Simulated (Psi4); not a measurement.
# CH5FOSi (SMILES CO[SiH2]F): OMP2/def2-SVP (density fitting for correlation)

Aim: the energy change on altering one bond length of CH5FOSi at OMP2/def2-SVP (density fitting for correlation), from 2 runs. 

The results are computed with Psi4 1.11.

7 further runs of the same task are left out: 7 that didn't finish. Runs told in other sessions of the task aren't counted.

**1. The structure to begin with**

The species is CH5FOSi (9 atoms), meant as a singlet with charge 0. SMILES: `CO[SiH2]F`. Geometry: relaxed at PBE0-D4/def2-TZVP. This is one conformer, not always the lowest.

Bond lengths: C1–O2 1.412 Å, O2–Si3 1.623 Å, Si3–F4 1.598 Å, C1–H5 1.094 Å, C1–H6 1.091 Å, C1–H7 1.096 Å, Si3–H8 1.474 Å, Si3–H9 1.483 Å. Some angles: C1–O2–Si3 125.2°, O2–Si3–F4 111.1°, O2–C1–H5 110.6°, O2–C1–H6 108.3°, O2–C1–H7 111.7°, O2–Si3–H8 106.8°, O2–Si3–H9 110.6°, F4–Si3–H8 108.2°, F4–Si3–H9 105.9°, H5–C1–H6 108.8°.

**2. The energy at OMP2/def2-SVP (density fitting for correlation)**

input.inp reads:

```
memory 2.2 GB

molecule {
  0 1
  C     -0.280200     1.150700    -0.688400
  O     -0.743600    -0.064200    -0.138000
  Si     0.168900    -1.127700     0.679900
  F      1.202000    -1.865200    -0.290100
  H      0.189600     0.979000    -1.660800
  H     -1.135900     1.813600    -0.823000
  H      0.443400     1.643500    -0.029000
  H     -0.748200    -2.141700     1.231900
  H      0.992400    -0.434200     1.700300
  symmetry c1
}

set puream true
set e_convergence 1e-09
set d_convergence 1e-08
set scf_type pk
set num_frozen_docc 8

energy_value, wavefunction = energy('omp2/def2-SVP', return_wfn=True)
```

The run is started by

```bash
$ psi4 -i input.inp -o input.out -n 1
```

input.out:

```text
[...]
  Running in c1 symmetry.
[...]
  Nuclear repulsion =  182.271974550983259
[...]
  Multiplicity = 1
[...]
  Nalpha       = 21
  Nbeta        = 21
[...]
    Number of basis functions: 85
[...]
   @RHF iter   1:  -503.75594176385289   -8.19061e-01   5.06898e-03 ADIIS/DIIS
[...]
   @RHF iter  11:  -503.84394583733547   -2.55795e-12   3.67752e-09 DIIS
[...]
    Orbital Energies [Eh]
    ---------------------
    Doubly Occupied:
       1A    -68.821067     2A    -26.273151     3A    -20.558963
       4A    -11.299069     5A     -6.183187     6A     -4.295638
       7A     -4.294292     8A     -4.293146     9A     -1.557286
      10A     -1.353346    11A     -0.938414    12A     -0.767392
      13A     -0.687998    14A     -0.673881    15A     -0.670863
      16A     -0.636116    17A     -0.631714    18A     -0.573510
      19A     -0.505985    20A     -0.479898    21A     -0.466179
[...]
  @RHF Final Energy:  -503.84394583733547
   => Energetics <=
    Nuclear Repulsion Energy =            182.2719745509832592
    One-Electron Energy =               -1060.3096536106095300
    Two-Electron Energy =                 374.1937332222908026
    Total Energy =                       -503.8439458373354682
[...]
 Multipole Moments:
 ------------------------------------------------------------------------------------
     Multipole            Electronic (a.u.)      Nuclear  (a.u.)        Total (a.u.)
 ------------------------------------------------------------------------------------
 L = 1.  Multiply by 2.5417464519 to convert [e a0] to [Debye]
 Dipole X            :          1.9321300           -1.9439440           -0.0118140
 Dipole Y            :         -5.2325562            5.9446443            0.7120881
 Dipole Z            :         -0.3216133            0.5177225            0.1961092
 Magnitude           :                                                    0.7386934
[...]
	Warning: cc_lambda option is changed to TRUE
	For this residual convergence, default PCG convergence is:     1.00e-07
[...]
	DF-MP2 Total Energy (a.u.)         :  -504.45239821496386
[...]
	DF-MP2 Total Energy (a.u.)         :  -504.45878899020676
[...]
	DF-OMP2 Total Energy (a.u.)        :  -504.45878899020187
[...]
```

It took 23 s on 1 thread of Intel Xeon Platinum 8259CL at 2.50GHz (Skylake/Cascade Lake), shared host; peak memory 0.29 GiB.

**3. The distorted shape, same level**

ch5fosi.json reads:

```json
{
  "schema_name": "qcschema_input",
  "schema_version": 1,
  "molecule": {
    "schema_name": "qcschema_molecule",
    "schema_version": 2,
    "symbols": ["C", "O", "Si", "F", "H", "H", "H", "H", "H"],
    "geometry": [-1.04680623, 2.77741552, -1.764562, -1.92250531, 0.48158725, -0.72445675, 0.31917474, -2.13104415, 1.28482479, 2.2714508, -3.52471717, -0.54820955, -0.15901289, 2.45294955, -3.60213169, -2.66384487, 4.03011497, -2.01891914, 0.3205996, 3.70867256, -0.5184766, -1.41389309, -4.04722644, 2.32795361, 1.87536421, -0.82051908, 3.21310133],
    "molecular_charge": 0,
    "molecular_multiplicity": 1,
    "fix_symmetry": "c1",
    "fix_com": true,
    "fix_orientation": true
  },
  "driver": "energy",
  "model": {
    "method": "omp2",
    "basis": "def2-SVP"
  },
  "keywords": {
    "reference": "rhf",
    "puream": true,
    "e_convergence": 1e-09,
    "d_convergence": 1e-08,
    "scf_type": "pk",
    "num_frozen_docc": 8
  }
}
```

The run is started by

```bash
$ psi4 --qcschema ch5fosi.json -n 1 --memory 2200MB
```

stdout:

```text
[...]
  Running in c1 symmetry.
[...]
  Nuclear repulsion =  166.625857227868323
[...]
  Multiplicity = 1
[...]
  Nalpha       = 21
  Nbeta        = 21
[...]
    Number of basis functions: 85
[...]
   @RHF iter   1:  -503.65067062606397   -1.20781e+00   5.66247e-03 DIIS/ADIIS
[...]
   @RHF iter  12:  -503.76788174332864   -9.77707e-12   5.74021e-09 DIIS
[...]
    Orbital Energies [Eh]
    ---------------------
    Doubly Occupied:
       1A    -68.875711     2A    -26.302702     3A    -20.527010
       4A    -11.265893     5A     -6.231603     6A     -4.343947
       7A     -4.341678     8A     -4.341543     9A     -1.584030
      10A     -1.260242    11A     -0.879342    12A     -0.786455
      13A     -0.693318    14A     -0.687090    15A     -0.651946
      16A     -0.599159    17A     -0.594692    18A     -0.560136
      19A     -0.516866    20A     -0.420886    21A     -0.416536
[...]
  @RHF Final Energy:  -503.76788174332864
   => Energetics <=
    Nuclear Repulsion Energy =            166.6258572278683232
    One-Electron Energy =               -1029.0259088562411307
    Two-Electron Energy =                 358.6321698850441635
    Total Energy =                       -503.7678817433286440
[...]
 Multipole Moments:
 ------------------------------------------------------------------------------------
     Multipole            Electronic (a.u.)      Nuclear  (a.u.)        Total (a.u.)
 ------------------------------------------------------------------------------------
 L = 1.  Multiply by 2.5417464519 to convert [e a0] to [Debye]
 Dipole X            :         -0.8274897            1.2098367            0.3823469
 Dipole Y            :         35.7312961          -35.7158899            0.0154061
 Dipole Z            :          4.6648919           -3.9278374            0.7370545
 Magnitude           :                                                    0.8304673
[...]
	Warning: cc_lambda option is changed to TRUE
	For this residual convergence, default PCG convergence is:     1.00e-07
[...]
	DF-MP2 Total Energy (a.u.)         :  -504.38691277213042
[...]
	DF-MP2 Total Energy (a.u.)         :  -504.39599962150146
[...]
	DF-OMP2 Total Energy (a.u.)        :  -504.39599962149572
[...]
```

The result, in JSON:

```text
{
 "driver": "energy",
 "model": {
  "method": "omp2",
  "basis": "def2-SVP"
 },
 "success": true,
 "return_result": -504.3959996214957,
 "properties": {
  "calcinfo_nbasis": 85,
  "calcinfo_nmo": 85,
  "calcinfo_nalpha": 21,
  "calcinfo_nbeta": 21,
  "calcinfo_natom": 9,
  "nuclear_repulsion_energy": 166.62585722786832,
  "return_energy": -504.3959996214957,
  "scf_one_electron_energy": -1029.0259088562411,
  "scf_two_electron_energy": 358.63216988504416,
  "scf_dipole_moment": [0.3823469121249625, 0.015406126588452196, 0.7370545080535043],
  "scf_total_energy": -503.76788174332864,
  "scf_iterations": 12,
  "mp2_singles_energy": 0.0,
  "mp2_doubles_energy": -0.6190310288017913,
  "mp2_correlation_energy": -0.6190310288017713,
  "mp2_total_energy": -504.3869127721304
 }
}
```

Wall time 24 s (1 thread of Intel Xeon Platinum 8259CL at 2.50GHz (Skylake/Cascade Lake), shared host); peak memory 0.29 GiB.

**4. Outcome**

At OMP2/def2-SVP (density fitting for correlation), 8 core orbitals frozen:

| quantity | value |
| --- | --- |
| first shape: total energy | -504.45879 Eh |
| first shape: HOMO energy (Hartree–Fock orbitals) | -12.69 eV |
| first shape: LUMO energy (Hartree–Fock orbitals) | 4.67 eV |
| first shape: HOMO–LUMO gap (Hartree–Fock orbitals) | 17.36 eV |
| first shape: correlation energy (8 core orbitals frozen) | -614.8 mEh |
| distorted shape: total energy | -504.39600 Eh |
| distorted shape: HOMO energy (Hartree–Fock orbitals) | -11.33 eV |
| distorted shape: LUMO energy (Hartree–Fock orbitals) | 3.31 eV |
| distorted shape: HOMO–LUMO gap (Hartree–Fock orbitals) | 14.64 eV |
| distorted shape: correlation energy (8 core orbitals frozen) | -628.1 mEh |
| energy change with the O2–Si3 bond stretched from 1.623 to 2.109 Å | 1.709 eV |

In words: With the O2–Si3 bond stretched from 1.623 to 2.109 Å the energy rises by 1.71 eV (39 kcal/mol). The first shape isn't relaxed at this level, so the change isn't measured from a minimum.
